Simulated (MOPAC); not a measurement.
**C12H14Cl2Ta (Ta(C5H4Me)2Cl2): PM6-D3 (COSMO toluene)**

Aim: the vertical electron affinity of C12H14Cl2Ta (Ta(C5H4Me)2Cl2) at PM6-D3 (COSMO toluene), from 2 runs. 

Program for the calculation: MOPAC 23.2.5.

7 further runs of the same task are left out: 5 that didn't finish, 2 set aside as unsound or not needed.

## (1) The molecule

C12H14Cl2Ta: 29 atoms, total charge 0, spin state doublet. SMILES: `C[c-]12->[Ta+2]3456789([Cl])([Cl])(<-[cH]([cH]->3[cH]->41)[cH]->52)<-[cH]1[cH]->6[cH]->7[c-]->8(C)[cH]->91`. The shape comes from GFN1-xTB, which is rough for such elements, and wasn't checked as a minimum. This is one conformer, not always the lowest.

Some bond lengths: Ta1–C2 2.323 Å, C2–C3 1.497 Å, Ta1–C4 2.340 Å, C2–C4 1.420 Å, Ta1–C5 2.347 Å, C4–C5 1.404 Å, Ta1–C6 2.353 Å, C5–C6 1.420 Å, Ta1–C7 2.347 Å, C2–C7 1.420 Å, C6–C7 1.403 Å, Ta1–C15 2.379 Å, C15–C16 1.497 Å, Ta1–C17 2.304 Å, C15–C17 1.424 Å, Ta1–C18 2.297 Å. Some angles: Ta1–C2–C3 125.1°, Ta1–C2–C4 72.9°, Ta1–C2–C7 73.2°, C3–C2–C4 126.2°, C3–C2–C7 125.9°, C4–C2–C7 107.5°, C2–Ta1–C4 35.5°, C2–Ta1–C5 58.6°, C2–Ta1–C6 58.6°, C2–Ta1–C7 35.4°.

## (2) Energy and forces at PM6-D3 (COSMO toluene)

Input file job.mop:

```
PM6-D3 EPS=2.37 GRADIENTS DOUBLET OPEN(1,1) 1SCF RHF AUX(PRECISION=6) T=10M THREADS=1
C12H14Cl2Ta charge 0
C[c-]12->[Ta+2]3456789([Cl])([Cl])(<-[cH]([cH]->3[cH]->41)[cH]->52)<-[cH]1[cH]->6[cH]->7[c-]->8(C)[cH]->91
Ta
C 1 r2
C 2 r3 1 a3
C 2 r4 3 a4 1 d4
C 4 r5 2 a5 3 d5
C 5 r6 4 a6 2 d6
C 6 r7 5 a7 4 d7
H 3 r8 2 a8 4 d8
H 3 r9 8 a9 2 d9
H 3 r10 8 a10 9 d10
H 4 r11 5 a11 6 d11
H 5 r12 4 a12 11 d12
H 6 r13 7 a13 2 d13
H 7 r14 6 a14 13 d14
C 1 r15 2 a15 4 d15
C 15 r16 1 a16 2 d16
C 15 r17 16 a17 1 d17
C 17 r18 15 a18 16 d18
C 18 r19 17 a19 15 d19
C 19 r20 18 a20 17 d20
H 16 r21 15 a21 20 d21
H 16 r22 21 a22 15 d22
H 16 r23 21 a23 22 d23
H 17 r24 18 a24 19 d24
H 18 r25 17 a25 24 d25
H 19 r26 20 a26 15 d26
H 20 r27 19 a27 26 d27
Cl 1 r28 18 a28 25 d28
Cl 1 r29 18 a29 25 d29

r2 2.322985
r3 1.497028
a3 125.070600
r4 1.419996
a4 126.241210
d4 -94.027760
r5 1.404475
a5 108.147830
d5 -174.536740
r6 1.419916
a6 108.077320
d6 0.981320
r7 1.403081
a7 108.045560
d7 -0.111150
r8 1.090578
a8 110.573580
d8 -154.328300
r9 1.091708
a9 108.476970
d9 120.036060
r10 1.090388
a10 109.095910
d10 118.011000
r11 1.082372
a11 125.932150
d11 -176.315540
r12 1.082547
a12 126.086360
d12 -0.781320
r13 1.082233
a13 125.927330
d13 -175.985820
r14 1.082078
a14 125.925990
d14 1.310180
r15 2.379131
a15 162.410080
d15 157.274660
r16 1.496680
a16 127.936180
d16 -12.853850
r17 1.424017
a17 126.430670
d17 -91.269470
r18 1.412948
a18 107.584830
d18 -172.309520
r19 1.419329
a19 108.321660
d19 -2.163560
r20 1.407617
a20 107.474970
d20 2.513320
r21 1.090448
a21 110.749330
d21 37.236210
r22 1.092025
a22 108.432450
d22 119.530270
r23 1.089143
a23 109.127060
d23 117.863160
r24 1.082640
a24 126.069540
d24 -174.905690
r25 1.082270
a25 125.880130
d25 0.021980
r26 1.082436
a26 126.131050
d26 -174.888800
r27 1.082145
a27 125.513990
d27 3.824960
r28 2.447374
a28 131.176080
d28 -138.045510
r29 2.452116
a29 120.760400
d29 108.539430
```

Run with:

```bash
mopac job.mop
```

job.out:

```text
MOPAC v23.2.5
PM6-D3 CALCULATION RESULTS

 *  PM6-D3     - CORRECT DISPERSION USING D3 METHOD
 *  DOUBLET    - SPIN STATE DEFINED AS A DOUBLET
 *  RHF        - RESTRICTED HARTREE-FOCK CALCULATION
 *  OPEN(M,N)  - THERE ARE 1 ELECTRONS IN 1 LEVELS
 *  EPS=2.37   - USE COSMO IMPLICIT SOLVATION MODEL
 *  1SCF       - DO 1 SCF AND THEN STOP
 *  THREADS=1  - MULTI-THREADING NOT USED
 *  AUX        - OUTPUT AUXILIARY INFORMATION
 *  GRADIENTS  - ALL GRADIENTS TO BE PRINTED
PM6-D3 EPS=2.37 GRADIENTS DOUBLET OPEN(1,1) 1SCF RHF AUX(PRECISION=6) T=10M THREADS=1 SYMMETRY
 C12H14Cl2Ta charge 0
 C[c-]12->[Ta+2]3456789([Cl])([Cl])(<-[cH]([cH]->3[cH]->41)[cH]->52)<-[cH]1[cH]->6[cH]->7[c-]->8(C)[cH]->91
  ATOM    CHEMICAL      BOND LENGTH      BOND ANGLE     TWIST ANGLE
 NUMBER    SYMBOL       (ANGSTROMS)      (DEGREES)       (DEGREES)
   (I)                     NA:I           NB:NA:I       NC:NB:NA:I       NA    NB    NC
     1      Ta          0.00000000       0.0000000       0.0000000        0     0     0
     2       C          2.32298500  *    0.0000000       0.0000000        1     0     0
     3       C          1.49702800  *  125.0706000  *    0.0000000        2     1     0
     4       C          1.41999600  *  126.2412100  *  -94.0277600  *     2     3     1
     5       C          1.40447500  *  108.1478300  * -174.5367400  *     4     2     3
     6       C          1.41991600  *  108.0773200  *    0.9813200  *     5     4     2
[... 21 lines of this table left out ...]
    28      Cl          2.44737400  *  131.1760800  * -138.0455100  *     1    18    25
    29      Cl          2.45211600  *  120.7604000  *  108.5394300  *     1    18    25

          CARTESIAN COORDINATES

    NO.       ATOM           X           Y           Z

     1        Ta          0.0000      0.0000      0.0000
     2         C          2.3230      0.0000      0.0000
     3         C          3.1832      1.2252      0.0000
     4         C          1.9065     -0.7333      1.1424
     5         C          1.2211     -1.8773      0.7020
     6         C          1.2266     -1.8749     -0.7179
[... 21 lines of this table left out ...]
    28        Cl          0.2858      1.8055      1.6273
    29        Cl          0.2707      1.7504     -1.6958

           Empirical Formula: C12 H14 Ta Cl2  =    29 atoms

      MOLECULAR POINT GROUP   :   C1

 DOUBLET STATE CALCULATION

      THERE ARE   40 DOUBLY FILLED LEVELS

      RHF CALCULATION, NO. OF DOUBLY OCCUPIED LEVELS = 40

                       NO. OF SINGLY OCCUPIED LEVELS =    1

 -------------------------------------------------------------------------------
 PM6-D3 EPS=2.37 GRADIENTS DOUBLET OPEN(1,1) 1SCF RHF AUX(PRECISION=6) T=10M THREADS=1 SYMMETRY
 C12H14Cl2Ta charge 0
 C[c-]12->[Ta+2]3456789([Cl])([Cl])(<-[cH]([cH]->3[cH]->41)[cH]->52)<-[cH]1[cH]->6[cH]->7[c-]->8(C)[cH]->91

     1SCF WAS SPECIFIED, SO BFGS WAS NOT USED
     SCF FIELD WAS ACHIEVED

                              PM6-D3 CALCULATION

          FINAL HEAT OF FORMATION =         40.64854 KCAL/MOL =     170.07348 KJ/MOL
          VAN DER WAALS AREA      =        233.73 SQUARE ANGSTROMS

          DIELECTRIC ENERGY       =      -5558.20066 EV
          COSMO AREA              =        233.73 SQUARE ANGSTROMS
          COSMO VOLUME            =        288.46 CUBIC ANGSTROMS

          GRADIENT NORM           =        481.68223          =       89.44615 PER ATOM
          IONIZATION POTENTIAL    =          8.033002 EV          STATE:   1 DOUBLET A
          HOMO (SOMO) LUMO (EV)   =       -8.454 ( -5.127)  0.204
          NO. OF FILLED LEVELS    =         40
          AND NO. OF OPEN LEVELS  =          1
          MOLECULAR WEIGHT        =        410.0965         POINT GROUP:  C1

          MOLECULAR DIMENSIONS (Angstroms)

            Atom       Atom       Distance
            H    22    H     9     8.23195
           Cl    28    H    13     5.35791
            H    26   Cl    29     5.22016

          SCF CALCULATIONS        =          2

          WALL-CLOCK TIME         =      1.477 SECONDS
          COMPUTATION TIME        =      1.477 SECONDS

          LARGEST ATOMIC GRADIENTS

          Atom     Label                     Cartesian Gradients           Cartesian Coordinates       |Gradient|
                                           X          Y          Z        X          Y          Z

            18       C                 -99.748    -72.474   -139.085   -1.63531   -1.59934   -0.21295    185.867
            16       C                   2.803    185.263      0.333   -2.79722    1.87317   -0.97230    185.284
             5       C                 -98.590    -67.035   -128.604    1.22106   -1.87730    0.70199    175.365
            19       C                 -91.634   -111.044    -81.590   -1.76292   -1.06099    1.09411    165.483
             6       C                 -89.112   -102.608    -90.133    1.22664   -1.87488   -0.71791    163.074
             3       C                   2.371    160.727      0.000    3.18316    1.22523    0.00000    160.745
             2       C                -126.767      0.000      0.000    2.32299    0.00000    0.00000    126.767
            15       C                -125.728     -0.289      0.707   -2.26789    0.59196   -0.40806    125.730
            20       C                 -44.265    -70.806    -27.806   -2.17797    0.27747    0.96131     88.012
             7       C                 -47.074    -63.250    -33.770    1.91268   -0.72898   -1.14790     85.773
            17       C                 -32.781     17.204     15.790   -1.91549   -0.57470   -1.14464     40.248

       FINAL  POINT  AND  DERIVATIVES

   PARAMETER     ATOM    TYPE            VALUE        GRADIENT
      1          2  C    BOND            2.322985   -126.766902  KCAL/ANGSTROM
      2          3  C    BOND            1.497028      2.370998  KCAL/ANGSTROM
      3          3  C    ANGLE         125.070600    160.727031  KCAL/RADIAN
      4          4  C    BOND            1.419996    -37.200963  KCAL/ANGSTROM
      5          4  C    ANGLE         126.241210     13.109445  KCAL/RADIAN
      6          4  C    DIHEDRAL      -94.027760      2.234855  KCAL/RADIAN
      7          5  C    BOND            1.404475    -98.590288  KCAL/ANGSTROM
      8          5  C    ANGLE         108.147830    -67.034553  KCAL/RADIAN
      9          5  C    DIHEDRAL     -174.536740   -128.604477  KCAL/RADIAN
     10          6  C    BOND            1.419916    -89.112139  KCAL/ANGSTROM
     11          6  C    ANGLE         108.077320   -102.607606  KCAL/RADIAN
     12          6  C    DIHEDRAL        0.981320    -90.133169  KCAL/RADIAN
     13          7  C    BOND            1.403081    -47.073926  KCAL/ANGSTROM
     14          7  C    ANGLE         108.045560    -63.250164  KCAL/RADIAN
     15          7  C    DIHEDRAL       -0.111150    -33.770415  KCAL/RADIAN
     16          8  H    BOND            1.090578     -6.030108  KCAL/ANGSTROM
     17          8  H    ANGLE         110.573580      0.880570  KCAL/RADIAN
     18          8  H    DIHEDRAL     -154.328300     -0.165041  KCAL/RADIAN
     19          9  H    BOND            1.091708     -4.618041  KCAL/ANGSTROM
     20          9  H    ANGLE         108.476970      1.260321  KCAL/RADIAN
     21          9  H    DIHEDRAL      120.036060     -1.354474  KCAL/RADIAN
     22         10  H    BOND            1.090388     -5.979453  KCAL/ANGSTROM
     23         10  H    ANGLE         109.095910      3.259794  KCAL/RADIAN
     24         10  H    DIHEDRAL      118.011000      0.703550  KCAL/RADIAN
     25         11  H    BOND            1.082372     -0.461965  KCAL/ANGSTROM
     26         11  H    ANGLE         125.932150     -1.638117  KCAL/RADIAN
     27         11  H    DIHEDRAL     -176.315540     -0.899031  KCAL/RADIAN
     28         12  H    BOND            1.082547      0.982441  KCAL/ANGSTROM
     29         12  H    ANGLE         126.086360      0.104634  KCAL/RADIAN
     30         12  H    DIHEDRAL       -0.781320      1.313239  KCAL/RADIAN
     31         13  H    BOND            1.082233      0.898069  KCAL/ANGSTROM
     32         13  H    ANGLE         125.927330      0.151168  KCAL/RADIAN
     33         13  H    DIHEDRAL     -175.985820     -1.110655  KCAL/RADIAN
     34         14  H    BOND            1.082078     -0.759059  KCAL/ANGSTROM
     35         14  H    ANGLE         125.925990     -1.555722  KCAL/RADIAN
     36         14  H    DIHEDRAL        1.310180     -0.232285  KCAL/RADIAN
     37         15  C    BOND            2.379131   -125.727522  KCAL/ANGSTROM
     38         15  C    ANGLE         162.410080     -0.288606  KCAL/RADIAN
     39         15  C    DIHEDRAL      157.274660      0.707211  KCAL/RADIAN
     40         16  C    BOND            1.496680      2.802574  KCAL/ANGSTROM
     41         16  C    ANGLE         127.936180    185.262917  KCAL/RADIAN
     42         16  C    DIHEDRAL      -12.853850      0.332902  KCAL/RADIAN
     43         17  C    BOND            1.424017    -32.781488  KCAL/ANGSTROM
     44         17  C    ANGLE         126.430670     17.203699  KCAL/RADIAN
     45         17  C    DIHEDRAL      -91.269470     15.789803  KCAL/RADIAN
     46         18  C    BOND            1.412948    -99.747884  KCAL/ANGSTROM
     47         18  C    ANGLE         107.584830    -72.473544  KCAL/RADIAN
     48         18  C    DIHEDRAL     -172.309520   -139.084645  KCAL/RADIAN
     49         19  C    BOND            1.419329    -91.633998  KCAL/ANGSTROM
     50         19  C    ANGLE         108.321660   -111.044369  KCAL/RADIAN
     51         19  C    DIHEDRAL       -2.163560    -81.589810  KCAL/RADIAN
     52         20  C    BOND            1.407617    -44.265092  KCAL/ANGSTROM
     53         20  C    ANGLE         107.474970    -70.805994  KCAL/RADIAN
     54         20  C    DIHEDRAL        2.513320    -27.806140  KCAL/RADIAN
     55         21  H    BOND            1.090448     -5.460241  KCAL/ANGSTROM
     56         21  H    ANGLE         110.749330      1.859635  KCAL/RADIAN
     57         21  H    DIHEDRAL       37.236210     -1.271892  KCAL/RADIAN
     58         22  H    BOND            1.092025     -4.912235  KCAL/ANGSTROM
     59         22  H    ANGLE         108.432450      1.714423  KCAL/RADIAN
     60         22  H    DIHEDRAL      119.530270     -1.187480  KCAL/RADIAN
     61         23  H    BOND            1.089143     -6.031496  KCAL/ANGSTROM
     62         23  H    ANGLE         109.127060      3.032012  KCAL/RADIAN
     63         23  H    DIHEDRAL      117.863160      1.209896  KCAL/RADIAN
     64         24  H    BOND            1.082640      0.590440  KCAL/ANGSTROM
     65         24  H    ANGLE         126.069540     -1.511217  KCAL/RADIAN
     66         24  H    DIHEDRAL     -174.905690      0.508044  KCAL/RADIAN
     67         25  H    BOND            1.082270     -0.264746  KCAL/ANGSTROM
     68         25  H    ANGLE         125.880130     -1.190108  KCAL/RADIAN
     69         25  H    DIHEDRAL        0.021980      1.373740  KCAL/RADIAN
     70         26  H    BOND            1.082436      1.103712  KCAL/ANGSTROM
     71         26  H    ANGLE         126.131050      0.262850  KCAL/RADIAN
     72         26  H    DIHEDRAL     -174.888800     -0.309747  KCAL/RADIAN
     73         27  H    BOND            1.082145     -0.850814  KCAL/ANGSTROM
     74         27  H    ANGLE         125.513990     -0.680511  KCAL/RADIAN
     75         27  H    DIHEDRAL        3.824960      0.821282  KCAL/RADIAN
     76         28 Cl    BOND            2.447374     22.282088  KCAL/ANGSTROM
     77         28 Cl    ANGLE         131.176080     16.348908  KCAL/RADIAN
     78         28 Cl    DIHEDRAL     -138.045510    -14.091669  KCAL/RADIAN
     79         29 Cl    BOND            2.452116     24.138744  KCAL/ANGSTROM
     80         29 Cl    ANGLE         120.760400     19.832461  KCAL/RADIAN
     81         29 Cl    DIHEDRAL      108.539430     15.209065  KCAL/RADIAN

  ATOM    CHEMICAL      BOND LENGTH      BOND ANGLE     TWIST ANGLE
 NUMBER    SYMBOL       (ANGSTROMS)      (DEGREES)       (DEGREES)
   (I)                     NA:I           NB:NA:I       NC:NB:NA:I       NA    NB    NC
     1      Ta          0.00000000       0.0000000       0.0000000        0     0     0
     2       C          2.32298500  *    0.0000000       0.0000000        1     0     0
     3       C          1.49702800  *  125.0706000  *    0.0000000        2     1     0
     4       C          1.41999600  *  126.2412100  *  -94.0277600  *     2     3     1
     5       C          1.40447500  *  108.1478300  * -174.5367400  *     4     2     3
     6       C          1.41991600  *  108.0773200  *    0.9813200  *     5     4     2
[... 21 lines of this table left out ...]
    28      Cl          2.44737400  *  131.1760800  * -138.0455100  *     1    18    25
    29      Cl          2.45211600  *  120.7604000  *  108.5394300  *     1    18    25

                             CARTESIAN COORDINATES

   1   Ta        0.000000000     0.000000000     0.000000000
   2    C        2.322985000     0.000000000     0.000000000
   3    C        3.183155375     1.225234573     0.000000000
   4    C        1.906470105    -0.733291218     1.142448236
   5    C        1.221062987    -1.877304357     0.701992737
   6    C        1.226637773    -1.874882021    -0.717910253
[... 21 lines of this table left out ...]
  28   Cl        0.285812717     1.805535069     1.627265713
  29   Cl        0.270736626     1.750391545    -1.695790080

           Empirical Formula: C12 H14 Ta Cl2  =    29 atoms

      MOLECULAR POINT GROUP   :   C1

                  EIGENVALUES
 -32.52729 -31.40271 -27.21178 -26.89110 -26.42865 -25.58194 -25.19085 -24.57631
 -23.75977 -22.64226 -19.52559 -19.11526 -18.55704 -18.17191 -16.76626 -16.55316
 -14.96885 -14.35846 -14.06301 -14.01092 -13.46233 -13.27735 -13.25842 -13.12635
 -12.94536 -12.72540 -12.70261 -12.16989 -12.15158 -12.08870 -11.71330 -11.65163
 -11.38622 -10.77664 -10.63215  -9.71043  -9.15699  -9.14461  -8.72266  -8.45368
  -5.12718   0.20443   0.87792   1.60327   1.66949   3.52091   3.88632   3.98455
   4.03460   4.10336   4.29082   4.51794   4.56685   4.80756   4.81983   4.87989
   5.05648   5.19851   5.63268   5.67500   5.74870   5.78976   6.08915   6.09790
   6.11751   6.14729   6.16894   6.20782   6.31385   6.34512   6.38111   6.39389
   6.48694   6.57186   7.09962   7.12473  44.50285  44.53802  44.57755  93.04943
  93.08450  93.18557  93.41993  93.46538  93.62774  93.68576  94.21360  94.22614
  94.29563

              NET ATOMIC CHARGES AND DIPOLE CONTRIBUTIONS

  ATOM NO.   TYPE          CHARGE      No. of ELECS.   s-Pop       p-Pop       d-Pop
    1         Ta           0.898479        4.1015     1.28967     0.00447     2.80738
    2          C           0.066138        3.9339     1.06259     2.87128
    3          C          -0.474341        4.4743     1.07912     3.39522
    4          C          -0.202566        4.2026     1.08905     3.11351
    5          C          -0.196590        4.1966     1.07797     3.11862
    6          C          -0.199618        4.1996     1.07830     3.12132
[... 21 lines of this table left out ...]
   28         Cl          -0.418127        7.4181     1.98947     5.42451     0.00415
   29         Cl          -0.416995        7.4170     1.98964     5.42295     0.00441
 DIPOLE           X         Y         Z       TOTAL
 POINT-CHG.    -0.772    -5.191    -0.187     5.252
 HYBRID         0.050     0.643    -0.013     0.645
 SUM           -0.722    -4.548    -0.199     4.610

          ATOMIC ORBITAL ELECTRON POPULATIONS

     Atom    s        px        py        pz      x^2-y^2     xz        z^2       yz        xy
    1 Ta   1.28967   0.00189   0.00144   0.00114   0.58685   0.62943   0.40474   0.62794   0.55842
    2  C   1.06259   0.97510   0.96486   0.93131
    3  C   1.07912   1.11603   1.08214   1.19705
    4  C   1.08905   1.05419   1.00306   1.05626
    5  C   1.07797   1.09794   1.02989   0.99079
    6  C   1.07830   1.09880   1.03021   0.99231
    7  C   1.08977   1.05151   1.00065   1.05683
    8  H   0.82507
    9  H   0.83869
   10  H   0.82536
   11  H   0.82810
   12  H   0.83858
   13  H   0.83864
   14  H   0.82773
   15  C   1.06450   0.99026   0.94539   0.93519
   16  C   1.07860   1.15001   1.07315   1.17103
   17  C   1.08579   1.09554   0.98360   1.05497
   18  C   1.07573   1.10152   1.03496   0.96910
   19  C   1.07866   1.09427   0.99864   1.01973
   20  C   1.09152   1.06507   1.01812   1.03146
   21  H   0.82804
   22  H   0.83993
   23  H   0.82795
   24  H   0.82904
   25  H   0.83892
   26  H   0.83707
   27  H   0.82768
   28 Cl   1.98947   1.93009   1.70865   1.78577   0.00077   0.00062   0.00086   0.00086   0.00104
   29 Cl   1.98964   1.93158   1.71335   1.77802   0.00092   0.00070   0.00089   0.00088   0.00101

 *                    *
 * JOB ENDED NORMALLY *
 *                    *

 TOTAL JOB TIME:             1.50 SECONDS

 == MOPAC DONE ==
```

Wall time 1.8 s (1 thread of Arm Neoverse N1, shared host).

[end of part 1 of 2]
